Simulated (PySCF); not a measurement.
# C2H4BNO2: the cost of one run

The runs use PySCF 2.14.0, with density-fitted response routines of our own; the level of theory stands in each step. All values are computed, except where a source is named. Atoms count from 0, in the outputs and in this text.

## Step 1: The molecule as given

10 atoms, charge 0, multiplicity 1; geometry from: GFN2-xTB. The atoms were then displaced at random by about 0.01 Å, so the start is not that level's minimum.

Bonds of the start (Å): C0–O1 1.44, O1–B2 1.35, B2–O3 1.34, B2–C4 1.54, C4–N5 1.16, C0–H6 1.09, C0–H7 1.10, C0–H8 1.07, O3–H9 0.99.

## Step 2: Optimising the geometry at PBE0-D3(BJ)/def2-SVP

The job: settings as JSON, then the geometry in Å.

```
{"job": {"xc": "PBE0", "basis": "def2-SVP", "d3": "d3bj", "grid": 1, "shake": 0.01, "kind": "geom"}, "charge": 0, "multiplicity": 1}
C      1.686760    -0.326410    -0.072270
O      0.573960     0.587290     0.040380
B     -0.720510     0.203350     0.063500
O     -1.030390    -1.099130    -0.012550
C     -1.760020     1.328490     0.205710
N     -2.583450     2.131110     0.323800
H      2.443970     0.011960     0.631830
H      2.079500    -0.232840    -1.096720
H      1.360470    -1.321950     0.151900
H     -1.999860    -1.302780     0.037680
```

Run with:

```bash
$ OMP_NUM_THREADS=1 python probes_run.py task.json out
```

This one command runs all jobs of the session in turn.

**Question.** How long does this first job take on 1 thread of Arm Neoverse V1, shared host, and how much memory does it need?

About 40 s, with a peak of 0.42 GiB.
